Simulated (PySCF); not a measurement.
# SiH2ClO2 (SMILES O[Si](O)Cl): levels of theory compared

We compute a comparison of 4 runs (UHF/def2-SVP, UBLYP/3-21G, UPBE0/def2-SVP, UTPSSh/6-311+G**) of SiH2ClO2. 

The calculation is run with PySCF 2.14.0.

1 further run of the same task is left out (set aside as unsound or not needed).

## (1) The molecule

SiH2ClO2: 6 atoms, total charge 0, spin state doublet. SMILES: `O[Si](O)Cl`. Geometry: relaxed at PBE0-D4/def2-TZVP. This is one conformer, not always the lowest.

Bond lengths: O1–Si2 1.632 Å, Si2–O3 1.632 Å, Si2–Cl4 2.078 Å, O1–H5 0.959 Å, O3–H6 0.959 Å. Angles: O1–Si2–O3 103.6°, O1–Si2–Cl4 111.0°, O3–Si2–Cl4 111.0°, Si2–O1–H5 117.0°, Si2–O3–H6 117.1°.

## (2) Energy and forces at UHF/def2-SVP (run 1)

input.py reads:

```python
from pyscf import gto, scf

mol = gto.Mole()
mol.atom = '''
O   -0.320700   1.391300  -0.390800
Si   0.131800  -0.176800  -0.408200
O    1.197500  -0.281000   0.823600
Cl  -1.498500  -1.425000  -0.089600
H   -1.028800   1.647400  -0.984600
H    1.518800  -1.155900   1.049500
'''
mol.max_memory = 1860
mol.spin = 1
mol.basis = 'def2-svp'
mol.verbose = 4
mol.charge = 0
mol.build()

myscf = scf.UHF(mol)
myscf.conv_tol = 1e-10
myscf.kernel()
if not myscf.converged:
    myscf = myscf.newton().run(myscf.mo_coeff, myscf.mo_occ)

e_tot = myscf.e_tot
print('E(%s) = %.9f' % ('HF', e_tot))
grad = myscf.nuc_grad_method().kernel()
myscf.analyze()
```

Launch:

```sh
$ OMP_NUM_THREADS=1 python input.py
```

The program printed:

```text
PySCF version 2.14.0

[... 109 lines left out ...]
Total Energy =                        -899.067689521817442
[... 2 lines left out ...]
Two-electron Energy =                  560.530096194781436
[... 5 lines left out ...]
MO #1   energy= -104.785292003621  | -104.783665674578  occ= 1 | 1
[... 3 lines left out ...]
MO #74  energy= 4.09625746248049   | 4.09934406415347   occ= 0 | 0
[... 100 lines left out ...]
Dipole moment(X, Y, Z, Debye):  0.35276, -0.81329, -1.55833
```

It took 3.6 s on 1 thread of Intel Xeon Platinum 8488C (Sapphire Rapids), shared host; peak memory 0.14 GiB.

## (3) Energy and forces at UBLYP/3-21G (run 2)

calc.py reads:

```python
from pyscf import gto, dft

molecule = gto.M(
    atom='''
O       -0.320700       1.391300      -0.390800
Si       0.131800      -0.176800      -0.408200
O        1.197500      -0.281000       0.823600
Cl      -1.498500      -1.425000      -0.089600
H       -1.028800       1.647400      -0.984600
H        1.518800      -1.155900       1.049500
''',
    charge=0,
    max_memory=1860,
    spin=1,
    basis='3-21g',
    verbose=4,
)

mf = dft.UKS(molecule)
mf.xc = 'blyp'
mf.grids.level = 5
mf.conv_tol = 1e-10
mf.kernel()
if not mf.converged:
    mf = mf.newton().run(mf.mo_coeff, mf.mo_occ)

e_final = mf.e_tot
print(f'total energy: {e_final:.8f} hartree')
grad = mf.nuc_grad_method().kernel()
dip = mf.dip_moment()
pop, q = mf.mulliken_pop()
```

Launch:

```sh
$ OMP_NUM_THREADS=1 python calc.py
```

The program printed:

```text
PySCF version 2.14.0

[... 102 lines left out ...]
converged SCF energy = -896.758783934274  <S^2> = 0.75071934  2S+1 = 2.0007192
total energy: -896.75878393 hartree
[... 13 lines left out ...]
Dipole moment(X, Y, Z, Debye):  0.77464, -0.09370, -1.09499
[... 12 lines left out ...]
charge of  5H =      0.38101  (     0.30678      0.31221 )
```

Run time: 13 s. Hardware: 1 thread of Intel Xeon Platinum 8488C (Sapphire Rapids), shared host; peak memory 0.53 GiB.

Run 3 isn't shown in full; the table further down has it.

## (4) Energy and gradient at UTPSSh/6-311+G(d,p) (run 4)

calc.py reads:

```python
# O[Si](O)Cl
import pyscf.grad
from pyscf import gto, dft

mol = gto.Mole()
mol.atom = '''
O   -0.320700   1.391300  -0.390800
Si   0.131800  -0.176800  -0.408200
O    1.197500  -0.281000   0.823600
Cl  -1.498500  -1.425000  -0.089600
H   -1.028800   1.647400  -0.984600
H    1.518800  -1.155900   1.049500
'''
mol.spin = 1
mol.charge = 0
mol.basis = '6-311+g**'
mol.max_memory = 1860
mol.verbose = 4
mol.build()

ks = dft.UKS(mol, xc='tpssh')
ks.grids.level = 5
ks.conv_tol = 1e-10
ks.kernel()
if not ks.converged:
    ks = ks.newton().run(ks.mo_coeff, ks.mo_occ)

energy = ks.e_tot
print(f'total energy: {energy:.8f} hartree')
grad = ks.Gradients().kernel()
ks.analyze()
```

Launch:

```sh
$ OMP_NUM_THREADS=1 python calc.py
```

The program printed:

```text
PySCF version 2.14.0

[... 54 lines left out ...]
WARN: HOMO -0.189281130363777 >= LUMO -0.189281130363779
[... 66 lines left out ...]
Total Energy =                        -901.527392862826559
[... 2 lines left out ...]
Two-electron Energy =                  558.702386660126649
[... 5 lines left out ...]
MO #1   energy= -101.396445122225  | -101.395453475295  occ= 1 | 1
[... 3 lines left out ...]
MO #116 energy= 216.013129435199   | 216.014225016176   occ= 0 | 0
[... 142 lines left out ...]
Dipole moment(X, Y, Z, Debye):  0.26508, -0.62157, -1.18477
```

Run time: 76 s. Hardware: 1 thread of Intel Xeon Platinum 8488C (Sapphire Rapids), shared host; peak memory 1.2 GiB.

## (5) The series

| run | level | integration grid | energy (Eh) | dipole moment (D) | HOMO energy (eV) | LUMO energy (eV) | wall time |
| --- | --- | --- | --- | --- | --- | --- | --- |
| 1 | UHF/def2-SVP | – | -899.067690 | 1.79 | -9.49 | 1.51 | 3.6 s |
| 2 | UBLYP/3-21G | 5 | -896.758784 | 1.34 | -4.57 | -3.56 | 13 s |
| 3 | UPBE0/def2-SVP | 5 | -900.646280 | 1.20 | -6.11 | -2.29 | 21 s |
| 4 | UTPSSh/6-311+G** | 5 | -901.527393 | 1.36 | -5.92 | -3.23 | 76 s |

## (6) Outcome

| quantity | value |
| --- | --- |
| run 4: total energy | -901.52739 Eh |
| run 4: dipole moment | 1.36 D |
| run 4: HOMO energy (highest over α and β) | -5.92 eV |
| run 4: LUMO energy (lowest over α and β) | -3.23 eV |
| run 4: ⟨S²⟩ | 0.752 |
| run 4: largest force on an atom | 0.676 eV/Å |

**Reading.** The dipole moment (its size) runs from 1.20 D (UPBE0/def2-SVP) to 1.79 D (UHF/def2-SVP). Totals of different functionals can't be ranked against each other. All runs together took 1.9 min, the longest 76 s.
